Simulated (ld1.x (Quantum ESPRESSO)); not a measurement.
# A TM potential for nickel, from input to tests

Task: generate the file, and judge it by its errors in other configurations, its logarithmic derivatives, its ghosts and its cutoff.

The numbers are computed with ld1.x (Quantum ESPRESSO) 7.5 (PBEsol, scalar-relativistic, spin-unpolarised reference atom).

## Step 1: Starting point

The settings as typed:

* element: nickel (Ni, Z = 28)
* type: norm-conserving Troullier–Martins (Kleinman–Bylander form)
* frozen core: [Ar]
* valence charge: 10
* reference configuration: 3d8 4s2 4p0
* partial waves: 4s (bound): rc 2.30 bohr; 4p (bound, empty): rc 2.05 bohr; 3d (bound): rc 1.60 bohr; 4f channel at 0.05 Ry: rc 2.00 bohr
* local potential: all-electron potential smoothed inside 1.90 bohr (lloc = -1)
* core correction: a·sin(br)/r model core, default radius (core density twice the valence density)

The nodes and maxima of the atom's own shells, from an earlier all-electron run, set the scale for the radii.

All-electron outer shells of the reference configuration (PBEsol, scalar-relativistic, ld1.x):

```json
{"shell": "3s", "level (eV)": "-110.78", "outermost node (bohr)": "0.30", "outermost maximum (bohr)": "0.64"}
{"shell": "3p", "level (eV)": "-71.25", "outermost node (bohr)": "0.27", "outermost maximum (bohr)": "0.65"}
{"shell": "3d", "level (eV)": "-8.90", "outermost node (bohr)": "–", "outermost maximum (bohr)": "0.63"}
{"shell": "4s", "level (eV)": "-5.66", "outermost node (bohr)": "0.92", "outermost maximum (bohr)": "2.24"}
{"shell": "4p", "level (eV)": "-1.19", "outermost node (bohr)": "1.00", "outermost maximum (bohr)": "3.14"}
```

## Step 2: Generating the potential

File Ni.in:

```
 &input
   title='Ni', zed=28., rel=1, dft='PBESOL', iswitch=3,
   config='[Ar] 3d8 4s2 4p0 4f-2',
   nld=4, rlderiv=2.50, eminld=-3.0, emaxld=5.0, deld=0.02
 /
 &inputp
   pseudotype=2, tm=.true., lloc=-1, rcloc=1.90,
   nlcc=.true.,
   file_pseudopw='Ni.UPF', file_wfcaegen='ae.wfc', file_wfcncgen='nc.wfc', file_beta='beta', file_chi='chi'
 /
4
4S  1  0   2.00   0.00  2.30  2.30  0.0
4P  2  1   0.00   0.00  2.05  2.05  0.0
3D  3  2   8.00   0.00  1.60  1.60  0.0
4F  4  3  -2.00   0.05  2.00  2.00  0.0
 &test
   configts(1)='3d8 4s2 4p0'
 /
```

On the command line:

```bash
$ ld1.x < Ni.in > Ni.out
```

The output, Ni.out (without the banner and most projector matrices):

```text
     Program LD1 v.7.5
     --------------------------- All-electron run ----------------------------

     Ni
     scalar relativistic calculation

     atomic number is 28.00
     dft =PBESOL   lsd =0 sic =0 latt =0  beta=0.20 tr2=1.0E-14
     Exchange-correlation= PBESOL
                           (   1   4  10   8   0   0   0)
     mesh =1195 r(mesh) =  98.77016 a.u. xmin = -7.00 dx = 0.01250
     1 Ry =  13.60569312 eV, c = 137.03599908

     n l     nl                  e(Ry)          e(Ha)          e(eV)
     1 0     1S 1( 2.00)      -603.0081      -301.5041     -8204.3437
     2 0     2S 1( 2.00)       -72.0919       -36.0459      -980.8602
     2 1     2P 1( 6.00)       -62.0452       -31.0226      -844.1684
     3 0     3S 1( 2.00)        -8.1420        -4.0710      -110.7772
     3 1     3P 1( 6.00)        -5.2371        -2.6186       -71.2545
     3 2     3D 1( 8.00)        -0.6542        -0.3271        -8.9004
     4 0     4S 1( 2.00)        -0.4162        -0.2081        -5.6621
     4 1     4P 1( 0.00)        -0.0876        -0.0438        -1.1922

     final scf error:  5.1E-15 reached in  39 iterations

     Etot =   -3038.473244 Ry,   -1519.236622 Ha,  -41340.534517 eV

     Ekin =    3080.334450 Ry,    1540.167225 Ha,   41910.085242 eV
     Encl =   -7295.645835 Ry,   -3647.822917 Ha,  -99262.318363 eV
     Eh   =    1300.641018 Ry,     650.320509 Ha,   17696.122551 eV
     Exc  =    -123.802877 Ry,     -61.901438 Ha,   -1684.423945 eV

     normalization and overlap integrals

     s(1S/1S) =  1.000000  <r> =   0.0541  <r2> =    0.0039  r(max) =   0.0353
     s(2S/2S) =  1.000000  <r> =   0.2451  <r2> =    0.0709  r(max) =   0.2055
     s(2P/2P) =  1.000000  <r> =   0.2154  <r2> =    0.0570  r(max) =   0.1641
     s(3S/3S) =  1.000000  <r> =   0.7406  <r2> =    0.6339  r(max) =   0.6410
     s(3P/3P) =  1.000000  <r> =   0.7790  <r2> =    0.7171  r(max) =   0.6491
     s(3D/3D) =  1.000000  <r> =   1.0113  <r2> =    1.3894  r(max) =   0.6252
     s(4S/4S) =  1.000000  <r> =   2.7945  <r2> =    9.1358  r(max) =   2.2374
     s(4P/4P) =  1.000000  <r> =   4.3319  <r2> =   22.9842  r(max) =   3.1355

     ------------------------ End of All-electron run ------------------------

     --------------------- Generating NC pseudopotential ---------------------

      Generating local potential from pseudized AE potential:
      Matching radius rcloc =   1.9000

      Local pseudo, rcloc= 1.902 Estimated cut-off energy=     6.78 Ry

      Computing core charge for nlcc:

       r > 0.39 : true rho core
       r < 0.39 : rho core = a sin(br)/r    a=  34.17  b=   5.69

      Integrated core pseudo-charge :  10.23

      Wfc   4S  rcut= 2.323  Using Troullier-Martins method

      Wfc   4P  rcut= 2.050  Using Troullier-Martins method

      Wfc   3D  rcut= 1.596  Using Troullier-Martins method

      Wfc   4F  rcut= 1.999  Using Troullier-Martins method

     ------------------- End of pseudopotential generation -------------------

     [... the all-electron block is printed once more ...]


     Computing logarithmic derivative in   2.48821
     Computing logarithmic derivative in   2.48821
     Computing the partial wave expansion
     R is outside the sphere for l=    0 j= 0.00
     R is outside the sphere for l=    1 j= 0.00
     R is outside the sphere for l=    2 j= 0.00
     R is outside the sphere for l=    3 j= 0.00

     ---------------------- Testing the pseudopotential ----------------------

     Ni
     scalar relativistic calculation

     atomic number is 28.00   valence charge is 10.00
     dft =PBESOL   lsd =0 sic =0 latt =0  beta=0.20 tr2=1.0E-14
     mesh =1195 r(mesh) =  98.77016 xmin = -7.00 dx = 0.01250

     n l     nl             e AE (Ry)        e PS (Ry)    De AE-PS (Ry)
     3 2     3D   1( 8.00)       -0.65417       -0.65417        0.00000
     1 0     4S   1( 2.00)       -0.41616       -0.41616        0.00000
     2 1     4P   1( 0.00)       -0.08762       -0.08762       -0.00000

     eps = 2.1E-16  iter =  6

     Etot =   -3038.473244 Ry,   -1519.236622 Ha,  -41340.534517 eV
     Etotps =   -96.968334 Ry,     -48.484167 Ha,   -1319.321393 eV

     Ekin =     101.760269 Ry,      50.880135 Ha,    1384.518997 eV
     Encl =    -161.135417 Ry,     -80.567708 Ha,   -2192.359033 eV
     Ehrt =      70.585817 Ry,      35.292908 Ha,     960.368961 eV
     Ecxc =     -40.120810 Ry,     -20.060405 Ha,    -545.871422 eV
     (Ecc =     -22.195697 Ry,     -11.097848 Ha,    -301.987841 eV)
     Epseu=     -68.058194 Ry,     -34.029097 Ha,    -925.978896 eV

     ---------------------- End of pseudopotential test ----------------------
```

Run time: 1.5 s. Hardware: 1 thread of Neoverse-V1, shared host. This counts the later configuration tests of the new file too.

All-electron and pseudo partial waves u(r) = r·R(r), from the program's wave files:

```csv
r (bohr),3d AE,3d PS
0.115,0.1273,0.0190
0.230,0.4477,0.1358
0.345,0.7322,0.3797
0.460,0.9045,0.6883
0.575,0.9744,0.9513
0.690,0.9741,1.0870
0.805,0.9331,1.0872
0.920,0.8720,0.9990
1.035,0.8029,0.8798
1.150,0.7327,0.7673
1.265,0.6651,0.6756
1.380,0.6018,0.6034
1.495,0.5435,0.5436
1.610,0.4906,0.4906
1.725,0.4427,0.4427
1.840,0.3995,0.3995
1.955,0.3607,0.3607
2.070,0.3259,0.3259
2.185,0.2945,0.2945
2.300,0.2663,0.2663
2.415,0.2409,0.2409
2.530,0.2180,0.2180
2.645,0.1974,0.1974
2.760,0.1787,0.1787
2.875,0.1619,0.1619
2.990,0.1467,0.1467
```

## Step 3: Transferability test

File Ni.test.in:

```
 &input
   title='Ni', zed=28., rel=1, dft='PBESOL', iswitch=2,
   config='[Ar] 3d8 4s2 4p0 4f-2'
 /
 &test
   file_pseudo='Ni.UPF', nconf=8,
   configts(1)='3d8 4s2 4p0',
   configts(2)='3d8 4s1 4p0',
   configts(3)='3d8 4s0 4p0',
   configts(4)='3d7 4s0 4p0',
   configts(5)='3d8 4s0 4p2',
   configts(6)='3d6 4s0 4p0',
   configts(7)='3d9 4s0 4p0',
   configts(8)='3d9 4s1 4p0'
 /
```

On the command line:

```bash
$ ld1.x < Ni.test.in > Ni.test.out
```

Ni.test.out, the pseudopotential blocks:

```text
     ---------------------- Testing the pseudopotential ----------------------

     Ni
     scalar relativistic calculation

     atomic number is 28.00   valence charge is 10.00
     dft =PBESOL   lsd =0 sic =0 latt =0  beta=0.20 tr2=1.0E-14
     mesh =1195 r(mesh) =  98.77016 xmin = -7.00 dx = 0.01250

     n l     nl             e AE (Ry)        e PS (Ry)    De AE-PS (Ry)
     3 2     3D   1( 8.00)       -0.65417       -0.65417        0.00000
     1 0     4S   1( 2.00)       -0.41616       -0.41616        0.00000
     2 1     4P   1( 0.00)       -0.08762       -0.08762       -0.00000

     eps = 5.1E-15  iter =  6

     Etot =   -3038.473244 Ry,   -1519.236622 Ha,  -41340.534517 eV
     Etotps =   -96.968334 Ry,     -48.484167 Ha,   -1319.321394 eV

     Ekin =     101.760269 Ry,      50.880134 Ha,    1384.518990 eV
     Encl =    -161.135416 Ry,     -80.567708 Ha,   -2192.359026 eV
     Ehrt =      70.585816 Ry,      35.292908 Ha,     960.368956 eV
     Ecxc =     -40.120809 Ry,     -20.060405 Ha,    -545.871421 eV
     (Ecc =     -22.195697 Ry,     -11.097848 Ha,    -301.987841 eV)
     Epseu=     -68.058193 Ry,     -34.029097 Ha,    -925.978893 eV

     ---------------------- End of pseudopotential test ----------------------

     ---------------------- Testing the pseudopotential ----------------------

     Ni
     [...]
     n l     nl             e AE (Ry)        e PS (Ry)    De AE-PS (Ry)
     3 2     3D   1( 8.00)       -1.31961       -1.31603       -0.00359
     1 0     4S   1( 1.00)       -0.96845       -0.96919        0.00074
     2 1     4P   1( 0.00)       -0.55314       -0.55382        0.00068

     eps = 4.3E-15  iter = 10

     Etot =   -3037.787020 Ry,   -1518.893510 Ha,  -41331.197968 eV
     Etotps =   -96.281801 Ry,     -48.140901 Ha,   -1309.980644 eV
     dEtot_ae =       0.686224 Ry
     dEtot_ps =       0.686532 Ry,   Delta E=      -0.000309 Ry

     [...]
     ---------------------- End of pseudopotential test ----------------------

     ---------------------- Testing the pseudopotential ----------------------

     Ni
     [...]
     n l     nl             e AE (Ry)        e PS (Ry)    De AE-PS (Ry)
     3 2     3D   1( 8.00)       -2.08291       -2.07934       -0.00357
     1 0     4S   1( 0.00)       -1.57641       -1.58153        0.00512  !
     2 1     4P   1( 0.00)       -1.08772       -1.09279        0.00506  !

     eps = 8.4E-17  iter =  7

     Etot =   -3036.518386 Ry,   -1518.259193 Ha,  -41313.937317 eV
     Etotps =   -95.010648 Ry,     -47.505324 Ha,   -1292.685715 eV
     dEtot_ae =       1.954858 Ry
     dEtot_ps =       1.957686 Ry,   Delta E=      -0.002828 Ry

     [...]
     ---------------------- End of pseudopotential test ----------------------

     ---------------------- Testing the pseudopotential ----------------------

     Ni
     [...]
     n l     nl             e AE (Ry)        e PS (Ry)    De AE-PS (Ry)
     3 2     3D   1( 7.00)       -3.45662       -3.49210        0.03549  !
     1 0     4S   1( 0.00)       -2.43992       -2.46967        0.02976  !
     2 1     4P   1( 0.00)       -1.84973       -1.86702        0.01729  !

     eps = 8.3E-16  iter =  7

     Etot =   -3033.766837 Ry,   -1516.883419 Ha,  -41276.500594 eV
     Etotps =   -92.244862 Ry,     -46.122431 Ha,   -1255.055285 eV
     dEtot_ae =       4.706407 Ry
     dEtot_ps =       4.723472 Ry,   Delta E=      -0.017065 Ry

     [...]
     ---------------------- End of pseudopotential test ----------------------

     ---------------------- Testing the pseudopotential ----------------------

     Ni
     [...]
     n l     nl             e AE (Ry)        e PS (Ry)    De AE-PS (Ry)
     3 2     3D   1( 8.00)       -0.91605       -0.91561       -0.00044
     1 0     4S   1( 0.00)       -0.57760       -0.57788        0.00028
     2 1     4P   1( 2.00)       -0.20744       -0.20732       -0.00012

     eps = 8.8E-15  iter = 14

     Etot =   -3037.771887 Ry,   -1518.885944 Ha,  -41330.992073 eV
     Etotps =   -96.266565 Ry,     -48.133282 Ha,   -1309.773338 eV
     dEtot_ae =       0.701357 Ry
     dEtot_ps =       0.701769 Ry,   Delta E=      -0.000413 Ry

     [...]
     ---------------------- End of pseudopotential test ----------------------

     ---------------------- Testing the pseudopotential ----------------------

     Ni
     [...]
     n l     nl             e AE (Ry)        e PS (Ry)    De AE-PS (Ry)
     3 2     3D   1( 6.00)       -5.02992       -5.11696        0.08704  !
     1 0     4S   1( 0.00)       -3.40905       -3.57685        0.16780  !
     2 1     4P   1( 0.00)       -2.72761       -2.79757        0.06996  !

     eps = 1.0E-15  iter =  7

     Etot =   -3029.539189 Ry,   -1514.769595 Ha,  -41218.980514 eV
     Etotps =   -87.955818 Ry,     -43.977909 Ha,   -1196.699870 eV
     dEtot_ae =       8.934054 Ry
     dEtot_ps =       9.012516 Ry,   Delta E=      -0.078461 Ry

     [...]
     ---------------------- End of pseudopotential test ----------------------

     ---------------------- Testing the pseudopotential ----------------------

     Ni
     [...]
     n l     nl             e AE (Ry)        e PS (Ry)    De AE-PS (Ry)
     3 2     3D   1( 9.00)       -0.95142       -0.93648       -0.01493  !
     1 0     4S   1( 0.00)       -0.83906       -0.84651        0.00745  !
     2 1     4P   1( 0.00)       -0.46406       -0.47053        0.00646  !

     eps = 4.0E-16  iter = 10

     Etot =   -3038.012846 Ry,   -1519.006423 Ha,  -41334.270486 eV
     Etotps =   -96.493424 Ry,     -48.246712 Ha,   -1312.859915 eV
     dEtot_ae =       0.460398 Ry
     dEtot_ps =       0.474910 Ry,   Delta E=      -0.014512 Ry

     [...]
     ---------------------- End of pseudopotential test ----------------------

     ---------------------- Testing the pseudopotential ----------------------

     Ni
     [...]
     n l     nl             e AE (Ry)        e PS (Ry)    De AE-PS (Ry)
     3 2     3D   1( 9.00)       -0.34286       -0.33328       -0.00958  !
     1 0     4S   1( 1.00)       -0.33024       -0.33506        0.00482
     2 1     4P   1( 0.00)       -0.05116       -0.05337        0.00221

     eps = 6.5E-15  iter = 13

     Etot =   -3038.591457 Ry,   -1519.295729 Ha,  -41342.142892 eV
     Etotps =   -97.078238 Ry,     -48.539119 Ha,   -1320.816718 eV
     dEtot_ae =      -0.118213 Ry
     dEtot_ps =      -0.109904 Ry,   Delta E=      -0.008309 Ry

     [...]
     ---------------------- End of pseudopotential test ----------------------
```

The tests as a table, with energies relative to 3d8 4s2 4p0.

```csv
valence configuration,charge,ΔE all-electron (eV),error AE − PS (meV)
3d8 4s1 4p0,+1,9.337,-4.2
3d8 4s0 4p0,+2,26.597,-38
3d7 4s0 4p0,+3,64.034,-232
3d8 4s0 4p2,0,9.542,-5.6
3d6 4s0 4p0,+4,121.554,-1068
3d9 4s0 4p0,+1,6.264,-197
3d9 4s1 4p0,0,-1.608,-113
```

## Step 4: Does it scatter like the atom?

Taken from the files of the generation run. The phase is arctan(r·u′/u) with u = r·R, unwrapped, with energies in Ry. A pole is an energy at which the radial function vanishes at the test radius. The pseudo phase is shifted by a multiple of π to meet the all-electron one at the reference energy. Levels narrower than the energy grid can be missing from the poles. The last column is the largest difference on the grid between −1 and +1 Ry.

```tsv
channel	radius (bohr)	reference (Ry)	poles AE	poles PS	window around the reference with phases within 0.05 rad (Ry)	largest difference near zero (rad)
s	2.49	-0.42	1.51	1.19, 2.82	below 1.2	0.026
p	2.49	-0.09	2.60	2.20	below 2.2	0.022
d	2.49	-0.65	-0.54, 4.52	-0.54	below 1.0	0.031
f	2.49	0.05	none	none	the whole range	0.000
```

Phases (rad) along the scan:

```csv
E (Ry),d AE,d PS,s AE,s PS
-3.00,1.347,1.347,1.290,1.288
-2.52,1.327,1.327,1.250,1.247
-2.04,1.299,1.300,1.188,1.185
-1.56,1.254,1.256,1.080,1.077
-1.08,1.140,1.143,0.844,0.839
-0.60,-1.429,-1.428,0.148,0.146
-0.12,-1.840,-1.835,-0.892,-0.895
0.36,-1.967,-1.955,-1.296,-1.308
0.84,-2.139,-2.108,-1.457,-1.482
1.32,-2.505,-2.406,-1.545,-1.605
1.80,-3.355,-3.099,-1.606,-1.871
2.28,-4.100,-3.922,-1.656,-4.526
2.76,-4.401,-4.304,-1.704,-4.701
3.24,-4.541,-4.476,-1.758,-4.767
3.72,-4.624,-4.572,-1.828,-4.818
4.20,-4.682,-4.634,-1.937,-4.869
4.68,-4.727,-4.679,-2.146,-4.931
```

## Step 5: Plane-wave convergence, by spherical Bessel functions

A separate test, outside the generator: the pseudo-atom's Hamiltonian at the reference potential is diagonalised in spherical Bessel functions j_l(qr) that vanish at 20 bohr, with q² up to the cutoff.

All-electron valence levels (Ry): 4s -0.4162, 4p -0.0876, 3d -0.6542. The lowest levels of each channel (Ry) by cutoff; the last column sums, over occupied levels, occupation times the distance from the level at 400 Ry. A positive value at high cutoff is not a bound level.

```csv
cutoff (Ry),s #1,p #1,d #1,f #1,Σ f·Δε (mRy)
8,-0.4123,-0.0869,0.0638,0.1135,5751.3
15,-0.4145,-0.0873,0.0636,0.1135,5745.6
30,-0.4161,-0.0876,0.0631,0.1135,5738.3
45,-0.4161,-0.0876,0.0311,0.1135,5482.0
70,-0.4162,-0.0876,-0.5711,0.1135,664.7
100,-0.4162,-0.0876,-0.6519,0.1135,18.1
110,-0.4162,-0.0876,-0.6535,0.1135,5.6
160,-0.4162,-0.0876,-0.6539,0.1135,2.1
180,-0.4162,-0.0876,-0.6541,0.1135,1.0
230,-0.4162,-0.0876,-0.6542,0.1135,0.0
400,-0.4162,-0.0876,-0.6542,0.1135,0.0
```

The sum stays within 10 mRy from 110 Ry and within 1 mRy from 180 Ry. The sum leaves out empty levels, which can need more. Ghost test: no level below the all-electron spectrum of its channel (s, p, d, f tested).

## Step 6: Outcome

| quantity | value |
| --- | --- |
| cutoffs for 10 and 1 mRy, occupied levels | 110 Ry and 180 Ry |
| bound ghosts | none found |
| largest test error (AE − PS) | -1068 meV, for 3d6 4s0 4p0 |
| largest phase difference near zero energy, channels read | 0.031 rad |

What this shows: The worst unpolarised test, 3d6 4s0 4p0, is off by 1068 meV on 121.6 eV; by total energies transferability rates as poor. That test lies far up in energy; among those under 40 eV, nearer to bonding, the largest error is 197 meV. It counts as hard, with 110 Ry needed at the looser tolerance. The slowest occupied level is 3d: taken alone it needs 110 Ry to come within 1 mRy, against 21 Ry for 4s. No bound ghost shows below the valence levels. Near zero energy the largest phase difference among the channels read is 0.03 rad, in the d channel. All of this concerns the isolated atom, not yet a solid.
